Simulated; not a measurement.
# SiNi3: a trial structure relaxed, part 2 of 2

Aim: relax SiNi3 from this start, BiF3 (D0_3) type (Fm-3m, No. 225), and see where it ends.

DFT PBE, scalar-relativistic, plane waves, PAW.

## 4. Full relaxation

The input, input.yaml:

```yaml
crystal:
  lattice:
    - [0.0, 2.7912130625, 2.7912130625]
    - [2.7912130625, 0.0, 2.7912130625]
    - [2.7912130625, 2.7912130625, 0.0]
  atoms:
    - { symbol: Si, position: [0.0, 0.0, 0.0] }
    - { symbol: Ni, position: [0.5, 0.5, 0.5] }
    - { symbol: Ni, position: [0.25, 0.25, 0.25] }
    - { symbol: Ni, position: [0.75, 0.75, 0.75] }
basis:
  ecutwfc: 420
kpoints:
  mp_grid: { grid: [14, 14, 14] }
hamiltonian:
  xc: pbe
scf:
  occupations: { method: gaussian, width: 0.1 }
output:
  forces: true
  stress: true
  eigenvalues: true
relax:
  adjacent_minimum: "off"
  f_tol: 0.01
  max_steps: 80
  cell: { stress_tol: 0.05 }
```

On the command line:

```console
dft run input.yaml --threads 1 --pin off --max-ram 2560MiB --backend cpu --events-out ev --progress --plain --runs-dir out
```

What it wrote:

```text
Warning: RAYON_NUM_THREADS=1 ignored (pool sized by the plan → 1); use --threads N
Engine: dft, x86_64-unknown-linux-gnu
Pseudopotentials: kind: paw
Pseudopotential: Si, paw, valence charge 4, recommended cutoff 420 eV (normal), Si.paw
Pseudopotential: Ni, paw, valence charge 18, recommended cutoff 420 eV (normal), Ni.paw
Functional definition: PBE
  parameter kappa = 0.804
  parameter beta = 0.06672455060314922
  exchange = pbe_x(kappa = kappa, mu = beta*pi^2/3)
  correlation = pbe_c(beta = beta)
Crystal: 4 atoms, lattice volume = 43.492 Å³
Basis set: ecut = 420 eV, 869 PW (Γ), exchange–correlation on 54×54×54 points (8 copies of the dense FFT grid, shifted against one another)
Bands: 35, of which v1, the nominal top of the filled ones, is band 29 counted from 1 (28 counted from 0)
Symmetry: 48 space group operations
Space group: Fm-3m (ITA 225), of the structure as read, at distance tolerance 3.5e-5 Å
k-points: 104 of 2744
Non-local potential: Si, projectors of the file, l = 0: 2, l = 1: 2, l = 2: 2
Non-local potential: Ni, projectors of the file, l = 0: 3, l = 1: 2, l = 2: 3, l = 3: 1
PAW form: soft (Blöchl's): semilocal exchange-correlation on the pseudo side does not see the compensation charge
PAW one-centre angular grid: Si, 110 points (default); XC on 64 Gauss nodes
PAW one-centre angular grid: Ni, 590 points (default); XC on 64 Gauss nodes
Initial density: superposition of atomic densities (neutral atoms: chi_scale 0, normalization atom), corrected by the library's trained network
Initial wavefunctions: pseudopotential atomic-orbital guess
Functional: x = pbe(κ = 0.804, μ = 0.2195149727645171), c = pbe(β = 0.06672455060314922)
SCF iter   1: F=—  HF=-18156.457579 eV  |F-HF|=—  |Δ(HF+E_count)|=         —  Δρ=3.88e-3  dr2=5.44e-3  ethr=1.77e-3  ⟨swp⟩=5.2  Hψ=12698  notcnv=0
preconditioner: auto → Kerker (q_TF=auto, 2.862 Å⁻¹)  [metal: Δε(μ)=0.011 eV  Ē_g=7.230 eV  σ=0.100 eV  W_gap=0.06  n_scr=14 (ndim 8)  ℏωp=32.8 eV  f_vac=0.001  D(μ)=2.81/eV (n_scr^D=26)]
SCF iter   2: F=—  HF=-18156.458047 eV  |F-HF|=—  |Δ(HF+E_count)|=   4.68e-4  Δρ=1.59e-3  dr2=9.50e-4  ethr=9.38e-6  ⟨swp⟩=2.0  Hψ=7250  notcnv=0
SCF iter   3: F=—  HF=-18156.458097 eV  |F-HF|=—  |Δ(HF+E_count)|=   5.03e-5  Δρ=5.53e-4  dr2=1.09e-4  ethr=1.64e-6  ⟨swp⟩=1.3  Hψ=3960  notcnv=0
SCF iter   4: F=—  HF=-18156.458087 eV  |F-HF|=—  |Δ(HF+E_count)|=   9.88e-6  Δρ=1.92e-4  dr2=1.77e-5  ethr=1.88e-7  ⟨swp⟩=2.4  Hψ=5333  notcnv=0
SCF iter   5: F=—  HF=-18156.458061 eV  |F-HF|=—  |Δ(HF+E_count)|=   2.60e-5  Δρ=4.49e-5  dr2=6.41e-7  ethr=3.06e-8  ⟨swp⟩=2.2  Hψ=5357  notcnv=0
SCF iter   6: F=-18156.458061 eV  HF=-18156.458061 eV  |F-HF|=2.84e-8  |Δ(HF+E_count)|=   2.67e-8  Δρ=9.87e-6  dr2=4.51e-8  ethr=1.72e-10  ⟨swp⟩=7.5  Hψ=17328  notcnv=0
SCF 1 converged in 6 iterations: F = -18156.458061 eV  dr2 = 4.51e-8
relax step   1: F+E_penalty+E_count = -18156.45806142 eV  Δ(F+E_penalty+E_count) = +0.000e0 eV  max|allowed force component| = 2.082e-17 eV/Å  Δτ_max = 0.0000 Å  P = -0.110 GPa  Ω = 43.492 Å³  (6 SCF iters, dr2 threshold 1.00e-7 eV, accepted)
Crystal: 4 atoms, lattice volume = 43.480 Å³
Initial density: handed on by an earlier stage of this run
Initial wavefunctions: those handed on with the density
iter 1 solved again at ethr=1.06e-9 eV; its pass at ethr=3.10e-3 eV (dr2=6.14e-7 eV) is discarded
SCF iter   1: F=—  HF=-18156.458095 eV  |F-HF|=—  |Δ(HF+E_count)|=         —  Δρ=3.99e-5  dr2=5.16e-7  ethr=1.06e-9  ⟨swp⟩=2.1  Hψ=15517  notcnv=0
preconditioner: auto → Kerker (q_TF=auto, 2.863 Å⁻¹)  [metal: Δε(μ)=0.012 eV  Ē_g=7.227 eV  σ=0.100 eV  W_gap=0.07  n_scr=14 (ndim 8)  ℏωp=32.8 eV  f_vac=0.000  D(μ)=2.82/eV (n_scr^D=26)]
SCF iter   2: F=—  HF=-18156.458072 eV  |F-HF|=—  |Δ(HF+E_count)|=   2.24e-5  Δρ=1.85e-5  dr2=1.45e-7  ethr=8.89e-10  ⟨swp⟩=1.0  Hψ=3640  notcnv=0
iter 3 did not close the SCF: its close was put off for the readings that it lacked (scf_convergence_deferred on its scf_iter line)
SCF iter   3: F=-18156.458072 eV  HF=-18156.458072 eV  |F-HF|=7.45e-9  |Δ(HF+E_count)|=   2.99e-8  Δρ=3.61e-6  dr2=8.77e-9  ethr=2.51e-10  ⟨swp⟩=1.3  Hψ=3685  notcnv=0
iter 4 did not close the SCF: its close was put off for the readings that it lacked (scf_convergence_deferred on its scf_iter line)
SCF iter   4: F=-18156.458072 eV  HF=-18156.458072 eV  |F-HF|=2.11e-9  |Δ(HF+E_count)|=  8.84e-10  Δρ=2.69e-6  dr2=2.63e-9  ethr=1.51e-11  ⟨swp⟩=2.0  Hψ=5245  notcnv=0
iter 5 did not close the SCF: its close was put off for the readings that it lacked (scf_convergence_deferred on its scf_iter line)
SCF iter   5: F=-18156.458072 eV  HF=-18156.458072 eV  |F-HF|=1.02e-10  |Δ(HF+E_count)|=  4.77e-10  Δρ=4.21e-7  dr2=1.03e-10  ethr=4.53e-12  ⟨swp⟩=2.1  Hψ=4943  notcnv=0
SCF iter   6: F=-18156.458072 eV  HF=-18156.458072 eV  |F-HF|=6.18e-11  |Δ(HF+E_count)|=  4.00e-11  Δρ=3.81e-7  dr2=5.56e-11  ethr=1.00e-12  ⟨swp⟩=2.1  Hψ=10721  notcnv=0
SCF 2 converged in 6 iterations: F = -18156.458072 eV  dr2 = 5.56e-11
relax step   2: F+E_penalty+E_count = -18156.45807229 eV  Δ(F+E_penalty+E_count) = -1.087e-5 eV  max|allowed force component| = 3.284e-16 eV/Å  Δτ_max = 0.0000 Å  P = -0.052 GPa  Ω = 43.480 Å³  energy of the carried Pulay correction = +4.653e-6 eV  (6 SCF iters, dr2 threshold 3.03e-8 eV, accepted)
Crystal: 4 atoms, lattice volume = 43.469 Å³
iter 1 solved again at ethr=6.63e-10 eV; its pass at ethr=3.10e-3 eV (dr2=3.85e-7 eV) is discarded
SCF iter   1: F=—  HF=-18156.458100 eV  |F-HF|=—  |Δ(HF+E_count)|=         —  Δρ=3.15e-5  dr2=2.90e-7  ethr=6.63e-10  ⟨swp⟩=2.1  Hψ=15533  notcnv=0
preconditioner: auto → Kerker (q_TF=auto, 2.863 Å⁻¹)  [metal: Δε(μ)=0.012 eV  Ē_g=7.229 eV  σ=0.100 eV  W_gap=0.07  n_scr=14 (ndim 8)  ℏωp=32.8 eV  f_vac=0.000  D(μ)=2.82/eV (n_scr^D=26)]
SCF iter   2: F=—  HF=-18156.458078 eV  |F-HF|=—  |Δ(HF+E_count)|=   2.23e-5  Δρ=1.06e-5  dr2=4.07e-8  ethr=4.99e-10  ⟨swp⟩=1.0  Hψ=3642  notcnv=0
iter 3 did not close the SCF: its close was put off for the readings that it lacked (scf_convergence_deferred on its scf_iter line)
SCF iter   3: F=-18156.458078 eV  HF=-18156.458078 eV  |F-HF|=2.15e-9  |Δ(HF+E_count)|=   9.51e-9  Δρ=2.35e-6  dr2=3.13e-9  ethr=7.02e-11  ⟨swp⟩=1.5  Hψ=3764  notcnv=0
iter 4 did not close the SCF: its close was put off for the readings that it lacked (scf_convergence_deferred on its scf_iter line)
SCF iter   4: F=-18156.458078 eV  HF=-18156.458078 eV  |F-HF|=5.78e-10  |Δ(HF+E_count)|=  2.91e-10  Δρ=1.35e-6  dr2=8.04e-10  ethr=5.39e-12  ⟨swp⟩=2.0  Hψ=5157  notcnv=0
iter 5 did not close the SCF: its close was put off for the readings that it lacked (scf_convergence_deferred on its scf_iter line)
SCF iter   5: F=-18156.458078 eV  HF=-18156.458078 eV  |F-HF|=6.55e-11  |Δ(HF+E_count)|=  1.75e-10  Δρ=5.23e-7  dr2=7.28e-11  ethr=1.39e-12  ⟨swp⟩=2.1  Hψ=4610  notcnv=0
SCF iter   6: F=-18156.458078 eV  HF=-18156.458078 eV  |F-HF|=7.28e-12  |Δ(HF+E_count)|=    0.00e0  Δρ=1.30e-7  dr2=5.53e-12  ethr=1.00e-12  ⟨swp⟩=2.1  Hψ=10746  notcnv=0
SCF 3 converged in 6 iterations: F = -18156.458078 eV  dr2 = 5.53e-12
relax step   3: F+E_penalty+E_count = -18156.45807814 eV  Δ(F+E_penalty+E_count) = -5.853e-6 eV  max|allowed force component| = 2.405e-16 eV/Å  Δτ_max = 0.0000 Å  P = +0.000 GPa  Ω = 43.469 Å³  energy of the carried Pulay correction = +8.769e-6 eV  (6 SCF iters, dr2 threshold 6.67e-9 eV, accepted)
Initial wavefunctions: pseudopotential atomic-orbital guess (no wavefunctions were taken with the density)
iter 1 solved again at ethr=2.29e-7 eV; its pass at ethr=3.10e-3 eV (dr2=1.33e-4 eV) is discarded
SCF iter   1: F=—  HF=-18156.458095 eV  |F-HF|=—  |Δ(HF+E_count)|=         —  Δρ=1.00e-6  dr2=1.25e-10  ethr=2.29e-7  ⟨swp⟩=3.0  Hψ=23161  notcnv=0
eigensolver tolerance schedule: the retry pair's looser diagonalisation over-reported the residual by 1061247.81 of it (diagonalisation noise at an unbounded share of the residual, at the tolerance the schedule requests for it); recorded, not acted on — ethr = c·dr2/N_el stays at c = 1.0e-1
SCF iter   2: F=—  HF=-18156.458069 eV  |F-HF|=—  |Δ(HF+E_count)|=   2.58e-5  Δρ=1.47e-6  dr2=5.33e-10  ethr=1.00e-12  ⟨swp⟩=4.0  Hψ=10228  notcnv=0
iter 3 did not close the SCF: its close was put off for the readings that it lacked (scf_convergence_deferred on its scf_iter line)
SCF iter   3: F=-18156.458069 eV  HF=-18156.458069 eV  |F-HF|=3.64e-11  |Δ(HF+E_count)|=  4.00e-11  Δρ=3.91e-7  dr2=3.90e-11  ethr=1.00e-12  ⟨swp⟩=1.1  Hψ=3649  notcnv=0
iter 4 did not close the SCF: its close was put off for the readings that it lacked (scf_convergence_deferred on its scf_iter line)
SCF iter   4: F=-18156.458069 eV  HF=-18156.458069 eV  |F-HF|=3.64e-12  |Δ(HF+E_count)|=  1.09e-11  Δρ=5.81e-8  dr2=7.52e-13  ethr=1.00e-12  ⟨swp⟩=1.0  Hψ=3640  notcnv=0
iter 5 did not close the SCF: its close was put off for the readings that it lacked (scf_convergence_deferred on its scf_iter line)
SCF iter   5: F=-18156.458069 eV  HF=-18156.458069 eV  |F-HF|=0.00e0  |Δ(HF+E_count)|=    0.00e0  Δρ=2.21e-8  dr2=1.04e-13  ethr=1.00e-12  ⟨swp⟩=1.0  Hψ=3640  notcnv=0
iter 6 did not close the SCF: its close was put off for the readings that it lacked (scf_convergence_deferred on its scf_iter line)
SCF iter   6: F=-18156.458069 eV  HF=-18156.458069 eV  |F-HF|=3.64e-12  |Δ(HF+E_count)|=  3.64e-12  Δρ=8.94e-9  dr2=2.11e-14  ethr=1.00e-12  ⟨swp⟩=1.0  Hψ=3640  notcnv=0
SCF iter   7: F=-18156.458069 eV  HF=-18156.458069 eV  |F-HF|=0.00e0  |Δ(HF+E_count)|=    0.00e0  Δρ=4.03e-9  dr2=4.74e-15  ethr=1.00e-12  ⟨swp⟩=2.1  Hψ=9989  notcnv=0
SCF 4 converged in 7 iterations: F = -18156.458069 eV  dr2 = 4.74e-15
relax step   4: F+E_penalty+E_count = -18156.45806946 eV  Δ(F+E_penalty+E_count) = +8.680e-6 eV  max|allowed force component| = 2.937e-16 eV/Å  Δτ_max = 0.0000 Å  P = +0.001 GPa  Ω = 43.469 Å³  stress off target by 6.06e-4 GPa  SCF on the basis re-selected at this cell (its energy is not comparable with the rows above)  (7 SCF iters)
basis re-selected at this cell: Δ(F+E_penalty+E_count) = +8.680e-6 eV, ΔP = +0.000 GPa vs the last step (what re-selecting the basis moved, of the pressure what is left beyond the Pulay correction that the steps carried, after the strain that the cell walked since its last selection, with what the two solves' SCF thresholds leave and, on support functions, any second-order correction that the steps lacked; it is no measure of the basis error at this ecutwfc). This SCF's stress stands 6.06e-4 GPa from its target on what of the cell is left free (relax.cell.stress_tol is 5.00e-2 GPa) and its largest allowed force component is 2.94e-16 eV/Å (relax.f_tol is 1.00e-2 eV/Å): within both
SCF converged after 7 iterations
Free energy (F): -18156.458069 eV
Harris-Foulkes:  -18156.458069 eV  (|F-HF|=0.00e0)
Internal energy: -18156.443992 eV  (E = F + TS)
E sigma→0 (E₀):  -18156.451031 eV
Entropy (-TS):   -0.014077 eV (-3.519 meV/atom)
Fermi energy:    17.460405 eV
--- Per-component energies (eV) ---
  E_band       = -846.300990
  E_kinetic    = 897.396053
  E_local      = -11639.960363  (includes V_loc(G=0)·N_el)
  E_nonlocal   = 1938.989684
  E_hartree    = 4964.544473
  E_xc         = -312.188625
  E_vxc        = -378.453031  (∫ρ·V_xc dr)
  E_paw        = -5410.003765  (= ΣΔE_a)
  E_vpaw       = -1593.363701  (= ΣTr[D̂ρ^β])
  E_aug_tail   = 0.001427  (compensation charges beyond the density's cutoff)
  E_ewald      = -8595.222877
  E_smearing   = -0.014077  (= −TS)
  E_closure    = -0.000000  (closes the sum)
  Σ components = -18156.458069   (vs F -18156.458069, Δ=0.00e0)
--- Forces (eV/Å), atoms counted from 1 ---
  atom   1  Si    -0.00000000     0.00000000     0.00000000
  atom   2  Ni     0.00000000    -0.00000000     0.00000000
  atom   3  Ni    -0.00000000    -0.00000000    -0.00000000
  atom   4  Ni     0.00000000     0.00000000     0.00000000
  max |Σ_I F_I| component: 6.48e-17 eV/Å
--- Stress (GPa, compression-positive) ---
        0.000606       0.000000       0.000000
        0.000000       0.000606       0.000000
        0.000000       0.000000       0.000606
  P = ⅓ Tr σ = 0.0006 GPa (0.006 kbar)
--- Band table (eV; the first three rows and the last of 104) ---
  k-point 0: bands = ["-85.7701", "-85.7618", "-85.3901", "-46.1924", "-46.1924", "-46.1924", "-46.1751", "-46.1751", "-46.1751", "-45.8009", "-45.8009", "-45.8009", "5.5485", "13.1621", "13.1621", "13.1621", "13.5576", "13.5576", "14.8927", "14.8927", "14.8927", "16.3052", "16.3052", "16.3052", "16.7267", "16.7267", "16.8261", "16.8261", "20.8775", "21.0840", "21.0840", "21.0840", "22.4475", "22.4475", "22.4475"]
  k-point 1: bands = ["-85.7700", "-85.7619", "-85.3902", "-46.1933", "-46.1924", "-46.1924", "-46.1753", "-46.1753", "-46.1741", "-45.8011", "-45.8007", "-45.8007", "5.6196", "13.0829", "13.1353", "13.1353", "13.6260", "13.6260", "14.8734", "14.8820", "14.8820", "16.2159", "16.2524", "16.2524", "16.7480", "16.7480", "16.8178", "16.8178", "20.3247", "21.0077", "21.0077", "21.3760", "22.4846", "22.5336", "22.5336"]
  k-point 2: bands = ["-85.7696", "-85.7621", "-85.3903", "-46.1950", "-46.1924", "-46.1924", "-46.1758", "-46.1758", "-46.1720", "-45.8017", "-45.8003", "-45.8003", "5.8309", "12.8427", "13.0928", "13.0928", "13.7877", "13.7877", "14.7860", "14.8532", "14.8532", "16.0159", "16.1227", "16.1227", "16.7734", "16.7734", "16.8081", "16.8081", "19.6052", "20.8512", "20.8512", "21.2230", "22.6356", "22.6356", "22.9702"]
  k-point 103: bands = ["-85.7655", "-85.7650", "-85.3916", "-46.2140", "-46.1970", "-46.1935", "-46.1824", "-46.1614", "-46.1607", "-45.8041", "-45.8002", "-45.7940", "8.7784", "11.3438", "11.8477", "12.5800", "13.9367", "14.6128", "14.6525", "14.8058", "15.0950", "15.2035", "15.5975", "15.7988", "16.4907", "16.6222", "16.6678", "16.7155", "17.0483", "17.0944", "17.2062", "22.7337", "23.5526", "24.2404", "24.9522"]
--- Relaxed structure (3 steps of the walk, 3 accepted, 1 SCFs on fresh bases) ---
  F+E_penalty+E_count = -18156.45806946 eV   max|allowed force component| = 2.937e-16 eV/Å   (the final SCF, on the basis selected at the relaxed cell)
  cell:  # Å, volume = 43.4689 Å³
    - [8.550671192702913e-34, 2.7907191338458994, 2.7907191338458994]
    - [2.7907191338458994, 9.426438260856843e-34, 2.7907191338458994]
    - [2.7907191338458994, 2.7907191338458994, 5.238679371320779e-34]
  atoms:
    - { symbol: Si, position: [-7.988203102785224e-35, 8.776579115459935e-35, 3.941880063373568e-36] }
    - { symbol: Ni, position: [0.5, 0.5, 0.5] }
    - { symbol: Ni, position: [0.25, 0.25, 0.25] }
    - { symbol: Ni, position: [0.75, 0.75, 0.75] }
```

Run time: 16 s. Hardware: 1 thread of Intel Xeon 6975P-C (Granite Rapids), shared host; peak memory 0.47 GiB.

The steps of the relaxation:

```csv
step,E - E(step 1) (eV/cell),largest force component (eV/Å),pressure (GPa),volume (Å³)
1,0.0000,0.0000,-0.11,43.49
2,0.0000,0.0000,-0.05,43.48
3,0.0000,0.0000,0.00,43.47
4,0.0000,0.0000,0.00,43.47
```

Step 1 is the start. Step 4 repeats the geometry before it on a plane-wave basis chosen anew for that cell, so its energy need not be comparable with the rows above.

Lengths and angles in the start's conventional setting:

|  | before | after | change |
| --- | --- | --- | --- |
| a (Å) | 5.582 | 5.581 | 0.0 % |
| b (Å) | 5.582 | 5.581 | 0.0 % |
| c (Å) | 5.582 | 5.581 | 0.0 % |
| volume (Å³/atom) | 10.87 | 10.87 | -0.1 % |
| shortest distance (Å) | 2.417 | 2.417 | 0.0 % |
| space group (0.01 Å) | Fm-3m | Fm-3m | same |

The run keeps the 48 symmetry operations of the start, so it could not have lowered the symmetry.

## 5. Results

This closing draws on all 2 parts. Changes of volume or cell count from the first structure of part 1.

Formation energies count from the elements, computed with the same settings in runs not shown here.

```
                          quantity                                                                      value
               cell (conventional)  a = 5.581 Å, b = 5.581 Å, c = 5.581 Å, α = 90.00°, β = 90.00°, γ = 90.00°
                       space group                                                            Fm-3m (No. 225)
                            volume                                                              10.87 Å³/atom
                   gap on the mesh                                                               none (metal)
formation energy from the elements                                                             -0.370 eV/atom
```

What this shows: The space group stayed Fm-3m, and from the first guess the volume went from 11.87 to 10.87 Å³/atom. With -0.37 eV/atom it lies under the elements, which doesn't yet make it stable against other compounds of them. A spin-polarised run here lost its starting moments, which speaks against magnetism, though one start doesn't rule it out.
